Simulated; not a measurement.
# BeAl2Cl3: from a guess to a relaxed structure, part 2 of 3

Where does this trial cell of BeAl2Cl3 go when cell and atoms are let free?

DFT PBE, scalar-relativistic, plane waves, PAW. The steps go on from the part before.

## (3) Rough relaxation on the coarse mesh

input.yaml reads:

```yaml
crystal:
  lattice:
    - [3.63065744, 0.0, 0.0]
    - [-1.81532872, 3.14424158, 0.0]
    - [0.0, 0.0, 8.94500684]
  atoms:
    - { symbol: Be, position: [0.0, 0.0, 0.5] }
    - { symbol: Al, position: [0.33333333, 0.66666667, 0.81797951] }
    - { symbol: Al, position: [0.66666667, 0.33333333, 0.18202049] }
    - { symbol: Cl, position: [0.66666667, 0.33333333, 0.63595902] }
    - { symbol: Cl, position: [0.0, 0.0, 0.0] }
    - { symbol: Cl, position: [0.33333333, 0.66666667, 0.36404098] }
basis:
  ecutwfc: 420
kpoints:
  mp_grid: { grid: [6, 6, 2] }
hamiltonian:
  xc: pbe
scf:
  occupations: { method: gaussian, width: 0.1 }
  lower_state_search: "off"
output:
  forces: true
  stress: true
  eigenvalues: true
relax:
  adjacent_minimum: "off"
  f_tol: 0.04
  max_steps: 70
  cell: { stress_tol: 0.4 }
```

The run is started by

```console
$ dft run input.yaml --threads 1 --pin off --max-ram 2048MiB --backend cpu --events-out ev --progress --plain --runs-dir out
```

The program printed:

```text
Warning: RAYON_NUM_THREADS=1 ignored (pool sized by the plan → 1); use --threads N
Engine: dft, aarch64-unknown-linux-gnu
Pseudopotentials: kind: paw
Pseudopotential: Be, paw, valence charge 2, recommended cutoff 420 eV (normal), Be.paw
Pseudopotential: Al, paw, valence charge 3, recommended cutoff 420 eV (normal), Al.paw
Pseudopotential: Cl, paw, valence charge 7, recommended cutoff 420 eV (normal), Cl.paw
Functional definition: PBE
  parameter kappa = 0.804
  parameter beta = 0.06672455060314922
  exchange = pbe_x(kappa = kappa, mu = beta*pi^2/3)
  correlation = pbe_c(beta = beta)
Crystal: 6 atoms, lattice volume = 102.113 Å³
Basis set: ecut = 420 eV, 1961 PW (Γ), exchange–correlation on 50×50×120 points (8 copies of the dense FFT grid, shifted against one another)
Bands: 21, of which v1, the nominal top of the filled ones, is band 15 counted from 1 (14 counted from 0)
Symmetry: 12 space group operations
Space group: P-3m1 (ITA 164), of the structure as read, at distance tolerance 4.7e-5 Å
k-points: 14 of 72
Non-local potential: Be, projectors of the file, l = 0: 2, l = 1: 2, l = 2: 1
Non-local potential: Al, projectors of the file, l = 0: 2, l = 1: 2, l = 2: 1
Non-local potential: Cl, projectors of the file, l = 0: 2, l = 1: 2, l = 2: 2
PAW form: soft (Blöchl's): semilocal exchange-correlation on the pseudo side does not see the compensation charge
PAW one-centre angular grid: Be, 110 points (default); XC on 64 Gauss nodes
PAW one-centre angular grid: Al, 110 points (default); XC on 64 Gauss nodes
PAW one-centre angular grid: Cl, 110 points (default); XC on 64 Gauss nodes
Initial density: superposition of atomic densities (neutral atoms: chi_scale 0, normalization atom), corrected by the library's trained network
Initial wavefunctions: pseudopotential atomic-orbital guess
Functional: x = pbe(κ = 0.804, μ = 0.2195149727645171), c = pbe(β = 0.06672455060314922)
SCF iter   1: F=—  HF=-4404.781385 eV  |F-HF|=—  |Δ(HF+E_count)|=         —  Δρ=3.19e-3  dr2=1.84e-2  ethr=1.77e-3  ⟨swp⟩=7.4  Hψ=1685  notcnv=0
preconditioner: auto → Resta (q_TF=auto, 2.212 Å⁻¹)  ε∞=4.4  [insulator: Δε(μ)=0.185 eV  Ē_g=10.791 eV  σ=0.100 eV  W_gap=0.76  n_scr=24 (ndim 8)  ℏωp=19.8 eV  f_vac=0.000  D(μ)=2.68/eV (n_scr^D=24)  ε∞_Penn≈4.4]
SCF iter   2: F=—  HF=-4404.779569 eV  |F-HF|=—  |Δ(HF+E_count)|=   1.82e-3  Δρ=1.76e-3  dr2=3.41e-3  ethr=6.36e-5  ⟨swp⟩=1.0  Hψ=406  notcnv=0
SCF iter   3: F=—  HF=-4404.779634 eV  |F-HF|=—  |Δ(HF+E_count)|=   6.53e-5  Δρ=7.80e-4  dr2=1.34e-3  ethr=1.18e-5  ⟨swp⟩=2.5  Hψ=392  notcnv=0
SCF iter   4: F=—  HF=-4404.779640 eV  |F-HF|=—  |Δ(HF+E_count)|=   5.61e-6  Δρ=1.58e-4  dr2=7.12e-5  ethr=4.61e-6  ⟨swp⟩=2.0  Hψ=301  notcnv=0
SCF iter   5: F=—  HF=-4404.779729 eV  |F-HF|=—  |Δ(HF+E_count)|=   8.92e-5  Δρ=4.67e-5  dr2=2.61e-6  ethr=2.46e-7  ⟨swp⟩=2.5  Hψ=397  notcnv=0
SCF iter   6: F=—  HF=-4404.779731 eV  |F-HF|=—  |Δ(HF+E_count)|=   1.83e-6  Δρ=1.10e-5  dr2=1.60e-7  ethr=8.99e-9  ⟨swp⟩=2.1  Hψ=433  notcnv=0
SCF iter   7: F=-4404.779731 eV  HF=-4404.779731 eV  |F-HF|=2.27e-11  |Δ(HF+E_count)|=   1.05e-7  Δρ=1.69e-6  dr2=3.90e-9  ethr=3.45e-10  ⟨swp⟩=7.9  Hψ=1388  notcnv=0
SCF 1 converged in 7 iterations: F = -4404.779731 eV  dr2 = 3.90e-9
relax step   1: F+E_penalty+E_count = -4404.77973077 eV  Δ(F+E_penalty+E_count) = +0.000e0 eV  max|allowed force component| = 1.139e0 eV/Å  Δτ_max = 0.0000 Å  P = +13.593 GPa  Ω = 102.113 Å³  (7 SCF iters, dr2 threshold 1.00e-7 eV, accepted)
Crystal: 6 atoms, lattice volume = 112.161 Å³
Basis set: ecut = 420 eV, 2191 PW (Γ), exchange–correlation on 50×50×120 points (8 copies of the dense FFT grid, shifted against one another)
Initial density: handed on by an earlier stage of this run
Initial wavefunctions: those handed on with the density
iter 1 solved again at ethr=5.40e-4 eV; its pass at ethr=3.10e-3 eV (dr2=1.57e-1 eV) is discarded
SCF iter   1: F=—  HF=-4405.691291 eV  |F-HF|=—  |Δ(HF+E_count)|=         —  Δρ=6.43e-3  dr2=1.61e-1  ethr=5.40e-4  ⟨swp⟩=1.0  Hψ=1719  notcnv=0
preconditioner: auto → Kerker (q_TF=auto, 2.178 Å⁻¹)  [metal: Δε(μ)=0.076 eV  Ē_g=7.873 eV  σ=0.100 eV  W_gap=0.37  n_scr=24 (ndim 8)  ℏωp=16.8 eV  f_vac=0.000  D(μ)=3.14/eV (n_scr^D=24)]
SCF iter   2: F=—  HF=-4405.671297 eV  |F-HF|=—  |Δ(HF+E_count)|=   2.00e-2  Δρ=3.18e-3  dr2=4.20e-2  ethr=5.40e-4  ⟨swp⟩=1.0  Hψ=294  notcnv=0
SCF iter   3: F=—  HF=-4405.666432 eV  |F-HF|=—  |Δ(HF+E_count)|=   4.86e-3  Δρ=6.99e-4  dr2=1.19e-3  ethr=1.45e-4  ⟨swp⟩=1.3  Hψ=298  notcnv=0
SCF iter   4: F=—  HF=-4405.666552 eV  |F-HF|=—  |Δ(HF+E_count)|=   1.20e-4  Δρ=1.85e-4  dr2=7.43e-5  ethr=4.12e-6  ⟨swp⟩=2.7  Hψ=449  notcnv=0
SCF iter   5: F=—  HF=-4405.666638 eV  |F-HF|=—  |Δ(HF+E_count)|=   8.65e-5  Δρ=4.75e-5  dr2=5.23e-6  ethr=2.56e-7  ⟨swp⟩=2.6  Hψ=439  notcnv=0
SCF iter   6: F=—  HF=-4405.666639 eV  |F-HF|=—  |Δ(HF+E_count)|=   7.38e-7  Δρ=1.31e-5  dr2=9.29e-7  ethr=2.07e-9  ⟨swp⟩=6.3  Hψ=1487  notcnv=0
SCF iter   7: F=-4405.666639 eV  HF=-4405.666639 eV  |F-HF|=3.08e-8  |Δ(HF+E_count)|=   3.08e-8  Δρ=4.32e-6  dr2=6.29e-8  ethr=2.07e-9  ⟨swp⟩=4.5  Hψ=935  notcnv=0
SCF 2 converged in 7 iterations: F = -4405.666639 eV  dr2 = 6.29e-8
relax step   2: F+E_penalty+E_count = -4405.66663902 eV  Δ(F+E_penalty+E_count) = -8.869e-1 eV  max|allowed force component| = 8.521e-1 eV/Å  Δτ_max = 0.0842 Å  P = +7.068 GPa  Ω = 112.161 Å³  energy of the carried Pulay correction = -8.085e-4 eV  (7 SCF iters, dr2 threshold 6.00e-7 eV, accepted)
Crystal: 6 atoms, lattice volume = 118.615 Å³
Basis set: ecut = 420 eV, 2349 PW (Γ), exchange–correlation on 50×50×120 points (8 copies of the dense FFT grid, shifted against one another)
iter 1 solved again at ethr=7.18e-4 eV; its pass at ethr=3.10e-3 eV (dr2=2.08e-1 eV) is discarded
SCF iter   1: F=—  HF=-4406.253365 eV  |F-HF|=—  |Δ(HF+E_count)|=         —  Δρ=5.50e-3  dr2=2.08e-1  ethr=7.18e-4  ⟨swp⟩=1.0  Hψ=1758  notcnv=0
preconditioner: auto → Resta (q_TF=auto, 2.157 Å⁻¹)  ε∞=5.6  [insulator: Δε(μ)=0.171 eV  Ē_g=7.615 eV  σ=0.100 eV  W_gap=0.52  n_scr=24 (ndim 8)  ℏωp=16.4 eV  f_vac=0.000  D(μ)=2.54/eV (n_scr^D=12)  ε∞_Penn≈5.6]
SCF iter   2: F=—  HF=-4406.225340 eV  |F-HF|=—  |Δ(HF+E_count)|=   2.80e-2  Δρ=2.24e-3  dr2=8.86e-3  ethr=7.18e-4  ⟨swp⟩=2.0  Hψ=364  notcnv=0
preconditioner: auto → Kerker (q_TF=auto, 2.157 Å⁻¹)  [metal: Δε(μ)=0.092 eV  Ē_g=7.632 eV  σ=0.100 eV  W_gap=0.47  n_scr=24 (ndim 8)  ℏωp=16.4 eV  f_vac=0.000  D(μ)=2.80/eV (n_scr^D=24)]
SCF iter   3: F=—  HF=-4406.224283 eV  |F-HF|=—  |Δ(HF+E_count)|=   1.06e-3  Δρ=1.24e-3  dr2=3.08e-3  ethr=3.06e-5  ⟨swp⟩=1.0  Hψ=382  notcnv=0  defer=1
SCF iter   4: F=—  HF=-4406.224039 eV  |F-HF|=—  |Δ(HF+E_count)|=   2.43e-4  Δρ=2.71e-4  dr2=1.92e-4  ethr=1.06e-5  ⟨swp⟩=2.4  Hψ=435  notcnv=0  defer=1
SCF iter   5: F=—  HF=-4406.224090 eV  |F-HF|=—  |Δ(HF+E_count)|=   5.05e-5  Δρ=8.09e-5  dr2=1.00e-5  ethr=6.61e-7  ⟨swp⟩=2.8  Hψ=458  notcnv=0  defer=1
SCF iter   6: F=—  HF=-4406.224091 eV  |F-HF|=—  |Δ(HF+E_count)|=   1.60e-6  Δρ=2.60e-5  dr2=1.01e-6  ethr=3.46e-8  ⟨swp⟩=2.7  Hψ=442  notcnv=0  defer=1
SCF iter   7: F=-4406.224092 eV  HF=-4406.224092 eV  |F-HF|=2.00e-9  |Δ(HF+E_count)|=   3.17e-7  Δρ=4.42e-6  dr2=3.97e-8  ethr=2.07e-9  ⟨swp⟩=7.4  Hψ=1409  notcnv=0
SCF 3 converged in 7 iterations: F = -4406.224092 eV  dr2 = 3.97e-8
relax step   3: F+E_penalty+E_count = -4406.22409180 eV  Δ(F+E_penalty+E_count) = -5.575e-1 eV  max|allowed force component| = 7.160e-1 eV/Å  Δτ_max = 0.0702 Å  P = +3.478 GPa  Ω = 118.615 Å³  energy of the carried Pulay correction = -1.289e-3 eV  (7 SCF iters, dr2 threshold 6.00e-7 eV, accepted)
[... from here on, the SCF cycles and remarks between the steps are left out ...]
relax step   4: F+E_penalty+E_count = -4406.72225325 eV  Δ(F+E_penalty+E_count) = -4.982e-1 eV  max|allowed force component| = 4.989e-1 eV/Å  Δτ_max = 0.0652 Å  P = +1.374 GPa  Ω = 122.493 Å³  energy of the carried Pulay correction = -1.565e-3 eV  (6 SCF iters, dr2 threshold 6.00e-7 eV, accepted)
relax step   5: F+E_penalty+E_count = -4407.21352202 eV  Δ(F+E_penalty+E_count) = -4.913e-1 eV  max|allowed force component| = 2.947e-1 eV/Å  Δτ_max = 0.0481 Å  P = +0.232 GPa  Ω = 123.705 Å³  energy of the carried Pulay correction = -1.649e-3 eV  (6 SCF iters, dr2 threshold 6.00e-7 eV, accepted)
relax step   6: F+E_penalty+E_count = -4407.69221810 eV  Δ(F+E_penalty+E_count) = -4.787e-1 eV  max|allowed force component| = 2.001e-1 eV/Å  Δτ_max = 0.0376 Å  P = -0.252 GPa  Ω = 123.115 Å³  energy of the carried Pulay correction = -1.608e-3 eV  (6 SCF iters, dr2 threshold 6.00e-7 eV, accepted)
relax step   7: F+E_penalty+E_count = -4408.20921412 eV  Δ(F+E_penalty+E_count) = -5.170e-1 eV  max|allowed force component| = 2.508e-1 eV/Å  Δτ_max = 0.0123 Å  P = -0.156 GPa  Ω = 119.404 Å³  energy of the carried Pulay correction = -1.346e-3 eV  (6 SCF iters, dr2 threshold 6.00e-7 eV, accepted)
relax step   8: F+E_penalty+E_count = -4408.59843905 eV  Δ(F+E_penalty+E_count) = -3.892e-1 eV  max|allowed force component| = 1.795e-1 eV/Å  Δτ_max = 0.0272 Å  P = +0.389 GPa  Ω = 115.561 Å³  energy of the carried Pulay correction = -1.065e-3 eV  (6 SCF iters, dr2 threshold 6.00e-7 eV, accepted)
relax step   9: F+E_penalty+E_count = -4408.81119065 eV  Δ(F+E_penalty+E_count) = -2.128e-1 eV  max|allowed force component| = 8.651e-2 eV/Å  Δτ_max = 0.0336 Å  P = +1.215 GPa  Ω = 112.166 Å³  energy of the carried Pulay correction = -8.088e-4 eV  (6 SCF iters, dr2 threshold 6.00e-7 eV, accepted)
relax step  10: F+E_penalty+E_count = -4408.88435438 eV  Δ(F+E_penalty+E_count) = -7.316e-2 eV  max|allowed force component| = 7.930e-2 eV/Å  Δτ_max = 0.0292 Å  P = +0.198 GPa  Ω = 115.397 Å³  energy of the carried Pulay correction = -1.053e-3 eV  (6 SCF iters, dr2 threshold 6.00e-7 eV, accepted)
relax step  11: F+E_penalty+E_count = -4408.89317256 eV  Δ(F+E_penalty+E_count) = -8.818e-3 eV  max|allowed force component| = 1.929e-2 eV/Å  Δτ_max = 0.0261 Å  P = +0.108 GPa  Ω = 116.587 Å³  energy of the carried Pulay correction = -1.141e-3 eV  (6 SCF iters, dr2 threshold 6.00e-7 eV, accepted)
relax step  12: F+E_penalty+E_count = -4409.05978579 eV  Δ(F+E_penalty+E_count) = -1.666e-1 eV  max|allowed force component| = 4.959e-3 eV/Å  Δτ_max = 0.0000 Å  P = +1.036 GPa  Ω = 116.587 Å³  stress off target by 2.99e0 GPa  SCF on the basis re-selected at this cell (its energy is not comparable with the rows above)  (7 SCF iters)
relax step  13: F+E_penalty+E_count = -4409.11274274 eV  Δ(F+E_penalty+E_count) = -5.296e-2 eV  max|allowed force component| = 7.555e-2 eV/Å  Δτ_max = 0.0301 Å  P = +0.319 GPa  Ω = 120.438 Å³  energy of the carried Pulay correction = -3.276e-4 eV  (6 SCF iters, dr2 threshold 6.00e-7 eV, accepted)
relax step  14: F+E_penalty+E_count = -4409.13855638 eV  Δ(F+E_penalty+E_count) = -2.581e-2 eV  max|allowed force component| = 2.115e-2 eV/Å  Δτ_max = 0.0419 Å  P = +0.113 GPa  Ω = 124.439 Å³  energy of the carried Pulay correction = -7.978e-4 eV  (6 SCF iters, dr2 threshold 6.00e-7 eV, accepted)
relax step  15: F+E_penalty+E_count = -4409.14688559 eV  Δ(F+E_penalty+E_count) = -8.329e-3 eV  max|allowed force component| = 9.948e-3 eV/Å  Δτ_max = 0.0338 Å  P = +0.074 GPa  Ω = 127.604 Å³  energy of the carried Pulay correction = -1.280e-3 eV  (6 SCF iters, dr2 threshold 6.00e-7 eV, accepted)
relax step  16: F+E_penalty+E_count = -4409.14795951 eV  Δ(F+E_penalty+E_count) = -1.074e-3 eV  max|allowed force component| = 1.377e-2 eV/Å  Δτ_max = 0.0196 Å  P = +0.010 GPa  Ω = 129.605 Å³  energy of the carried Pulay correction = -1.636e-3 eV  (9 SCF iters, accepted)
relax step  17: F+E_penalty+E_count = -4409.14808793 eV  Δ(F+E_penalty+E_count) = -1.284e-4 eV  max|allowed force component| = 1.606e-2 eV/Å  Δτ_max = 0.0089 Å  P = +0.018 GPa  Ω = 130.303 Å³  energy of the carried Pulay correction = -1.752e-3 eV  (9 SCF iters, accepted)
Basis set: ecut = 420 eV, 2593 PW (Γ), exchange–correlation on 48×48×200 points (8 copies of the dense FFT grid, shifted against one another)
iter 1 solved again at ethr=9.46e-7 eV; its pass at ethr=3.10e-3 eV (dr2=2.74e-4 eV) is discarded
SCF iter   1: F=—  HF=-4409.151663 eV  |F-HF|=—  |Δ(HF+E_count)|=         —  Δρ=1.54e-4  dr2=3.81e-6  ethr=9.46e-7  ⟨swp⟩=3.1  Hψ=2597  notcnv=0
preconditioner: auto → LDOS  [insulator: Δε(μ)=0.268 eV  Ē_g=8.162 eV  σ=0.100 eV  W_gap=0.55  n_scr=8 (ndim 8)  ℏωp=15.6 eV  f_vac=0.021  D(μ)=4.55/eV (n_scr^D=40)  ε∞_Penn≈4.7  β→1.0]
SCF iter   2: F=—  HF=-4409.151799 eV  |F-HF|=—  |Δ(HF+E_count)|=   1.36e-4  Δρ=9.76e-6  dr2=1.94e-7  ethr=1.31e-8  ⟨swp⟩=2.0  Hψ=501  notcnv=0
SCF iter   3: F=—  HF=-4409.151799 eV  |F-HF|=—  |Δ(HF+E_count)|=   6.95e-8  Δρ=5.31e-6  dr2=1.44e-7  ethr=6.69e-10  ⟨swp⟩=2.0  Hψ=451  notcnv=0
SCF iter   4: F=—  HF=-4409.151799 eV  |F-HF|=—  |Δ(HF+E_count)|=   2.48e-8  Δρ=3.27e-6  dr2=5.01e-8  ethr=4.95e-10  ⟨swp⟩=2.0  Hψ=405  notcnv=0
SCF iter   5: F=—  HF=-4409.151799 eV  |F-HF|=—  |Δ(HF+E_count)|=   8.72e-9  Δρ=1.33e-6  dr2=1.02e-8  ethr=1.73e-10  ⟨swp⟩=2.0  Hψ=386  notcnv=0
SCF iter   6: F=-4409.151799 eV  HF=-4409.151799 eV  |F-HF|=5.07e-10  |Δ(HF+E_count)|=   1.97e-9  Δρ=3.59e-7  dr2=6.40e-10  ethr=1.32e-11  ⟨swp⟩=4.7  Hψ=1070  notcnv=0
SCF 18 converged in 6 iterations: F = -4409.151799 eV  dr2 = 6.40e-10
relax step  18: F+E_penalty+E_count = -4409.15179919 eV  Δ(F+E_penalty+E_count) = -3.711e-3 eV  max|allowed force component| = 1.624e-2 eV/Å  Δτ_max = 0.0000 Å  P = +0.035 GPa  Ω = 130.303 Å³  stress off target by 4.38e-2 GPa  SCF on the basis re-selected at this cell (its energy is not comparable with the rows above)  (6 SCF iters)
basis re-selected at this cell: Δ(F+E_penalty+E_count) = -3.711e-3 eV, ΔP = +0.017 GPa vs the last step (what re-selecting the basis moved, of the pressure what is left beyond the Pulay correction that the steps carried, after the strain that the cell walked since its last selection, with what the two solves' SCF thresholds leave and, on support functions, any second-order correction that the steps lacked; it is no measure of the basis error at this ecutwfc). The dense FFT grid was sized anew with the basis: this SCF ran on 24×24×100 points, the steps before it on 24×24×90, so part of this shift can come from that change (see relax.cell in the input reference). This SCF's stress stands 4.38e-2 GPa from its target on what of the cell is left free (relax.cell.stress_tol is 4.00e-1 GPa) and its largest allowed force component is 1.62e-2 eV/Å (relax.f_tol is 4.00e-2 eV/Å): within both
SCF converged after 6 iterations
Free energy (F): -4409.151799 eV
Harris-Foulkes:  -4409.151799 eV  (|F-HF|=5.07e-10)
Internal energy: -4409.129051 eV  (E = F + TS)
E sigma→0 (E₀):  -4409.140425 eV
Entropy (-TS):   -0.022748 eV (-3.791 meV/atom)
Fermi energy:    5.505924 eV
--- Per-component energies (eV) ---
  E_band       = -68.316769
  E_kinetic    = 541.654474
  E_local      = -1356.840883  (includes V_loc(G=0)·N_el)
  E_nonlocal   = 111.438862
  E_hartree    = 536.651306
  E_xc         = -416.673328
  E_vxc        = -439.708486  (∫ρ·V_xc dr)
  E_paw        = -2970.785174  (= ΣΔE_a)
  E_vpaw       = 1.835982  (= ΣTr[D̂ρ^β])
  E_aug_tail   = 0.000271  (compensation charges beyond the density's cutoff)
  E_ewald      = -854.574579
  E_smearing   = -0.022748  (= −TS)
  E_closure    = -0.000000  (closes the sum)
  Σ components = -4409.151799   (vs F -4409.151799, Δ=0.00e0)
--- Forces (eV/Å), atoms counted from 1 ---
  atom   1  Be     0.00000000     0.00000000     0.00000000
  atom   2  Al     0.00000000    -0.00000000     0.00082582
  atom   3  Al     0.00000000     0.00000000    -0.00082582
  atom   4  Cl     0.00000000     0.00000000    -0.01624085
  atom   5  Cl     0.00000000    -0.00000000     0.00000000
  atom   6  Cl    -0.00000000    -0.00000000     0.01624085
  max |Σ_I F_I| component: 3.47e-18 eV/Å
--- Stress (GPa, compression-positive) ---
        0.043774      -0.000000       0.000000
       -0.000000       0.043774       0.000000
       -0.000000       0.000000       0.018368
  P = ⅓ Tr σ = 0.0353 GPa (0.353 kbar)
--- Band table (eV; the first three rows and the last of 14) ---
  k-point 0: bands = ["-13.7629", "-12.5670", "-12.0379", "-3.2767", "-2.7141", "-0.9762", "0.2735", "1.2555", "1.2555", "1.3905", "1.3905", "1.6473", "2.7112", "2.7112", "5.7645", "7.9303", "8.2196", "8.9002", "9.3923", "9.3923", "10.8561"]
  k-point 1: bands = ["-13.7629", "-12.5670", "-12.0379", "-3.2904", "-2.6803", "-1.0646", "0.4500", "1.2555", "1.2555", "1.3905", "1.3905", "1.5041", "2.7112", "2.7112", "5.9599", "7.5198", "8.1652", "9.3357", "9.3924", "9.3924", "10.7079"]
  k-point 2: bands = ["-13.4879", "-12.3643", "-11.7941", "-2.8269", "-2.5136", "-0.6417", "-0.5233", "0.4114", "0.5530", "0.5757", "1.4652", "1.5052", "1.9417", "2.4346", "6.4555", "7.8697", "8.5977", "9.5810", "9.9444", "9.9484", "10.3423"]
  k-point 13: bands = ["-11.9024", "-11.9024", "-10.7413", "-2.9984", "-2.3656", "-2.3656", "-1.6580", "-0.8194", "-0.8194", "-0.1209", "0.4793", "0.4793", "4.1321", "4.1321", "5.2485", "5.4347", "5.4347", "6.6474", "8.5097", "9.1142", "9.1142"]
--- Relaxed structure (16 steps of the walk, 16 accepted, 2 SCFs on fresh bases) ---
  F+E_penalty+E_count = -4409.15179919 eV   max|allowed force component| = 1.624e-2 eV/Å   (the final SCF, on the basis selected at the relaxed cell)
  cell:  # Å, volume = 130.3034 Å³
    - [3.2030919511287483, -3.0418681660346135e-33, -1.8201342304961204e-33]
    - [-1.6015459755643742, 2.7739590003349597, -1.897011277189564e-33]
    - [-4.484342959604814e-33, -7.985816229433232e-33, 14.665144311460805]
  atoms:
    - { symbol: Be, position: [-1.0726948503431296e-33, -9.813178118739419e-34, 0.5000000000000001] }
    - { symbol: Al, position: [0.3333333333333333, 0.6666666666666666, 0.8542254052911595] }
    - { symbol: Al, position: [0.6666666666666666, 0.3333333333333333, 0.1457745947088407] }
    - { symbol: Cl, position: [0.6666666666666666, 0.3333333333333333, 0.5866299746439672] }
    - { symbol: Cl, position: [1.2920218896962044e-33, 1.0604357628962881e-33, 3.4746158201839674e-19] }
    - { symbol: Cl, position: [0.3333333333333333, 0.6666666666666666, 0.4133700253560332] }
```

Run time: 44 s. Hardware: 1 thread of Arm Neoverse V1, shared host; peak memory 0.37 GiB.

Relaxation path:

| step | energy from step 1 (eV/cell) | largest force component (eV/Å) | pressure (GPa) | volume (Å³) |
| --- | --- | --- | --- | --- |
| 1 | 0.0000 | 1.1388 | 13.59 | 102.11 |
| 2 | -0.8869 | 0.8521 | 7.07 | 112.16 |
| 3 | -1.4444 | 0.7160 | 3.48 | 118.61 |
| 4 | -1.9425 | 0.4989 | 1.37 | 122.49 |
| 5 | -2.4338 | 0.2947 | 0.23 | 123.70 |
| 6 | -2.9125 | 0.2001 | -0.25 | 123.12 |
| 7 | -3.4295 | 0.2508 | -0.16 | 119.40 |
| 8 | -3.8187 | 0.1795 | 0.39 | 115.56 |
| 9 | -4.0315 | 0.0865 | 1.21 | 112.17 |
| 10 | -4.1046 | 0.0793 | 0.20 | 115.40 |
| 11 | -4.1134 | 0.0193 | 0.11 | 116.59 |
| 12 | -4.2801 | 0.0050 | 1.04 | 116.59 |
| 13 | -4.3330 | 0.0755 | 0.32 | 120.44 |
| 14 | -4.3588 | 0.0211 | 0.11 | 124.44 |
| 15 | -4.3672 | 0.0099 | 0.07 | 127.60 |
| 16 | -4.3682 | 0.0138 | 0.01 | 129.60 |
| 17 | -4.3684 | 0.0161 | 0.02 | 130.30 |
| 18 | -4.3721 | 0.0162 | 0.04 | 130.30 |

Step 1 is the start. Steps 12, 18 each repeat the geometry before them on a plane-wave basis chosen anew, so the energy can jump there without any move.

|  | before | after | change |
| --- | --- | --- | --- |
| a (Å) | 3.631 | 3.203 | -11.8 % |
| b (Å) | 3.631 | 3.203 | -11.8 % |
| c (Å) | 8.945 | 14.665 | +63.9 % |
| volume (Å³/atom) | 17.02 | 21.72 | +27.6 % |
| shortest distance (Å) | 2.423 | 2.244 | -7.4 % |
| space group (0.01 Å) | P-3m1 | P-3m1 | same |

The end holds layers, chains or molecules that no bond joins, and this functional has no dispersion term, so the space between them comes out too large.

Forces and stress were held to the start's 12 operations: a distortion of lower symmetry was not tested.

[end of part 2 of 3]
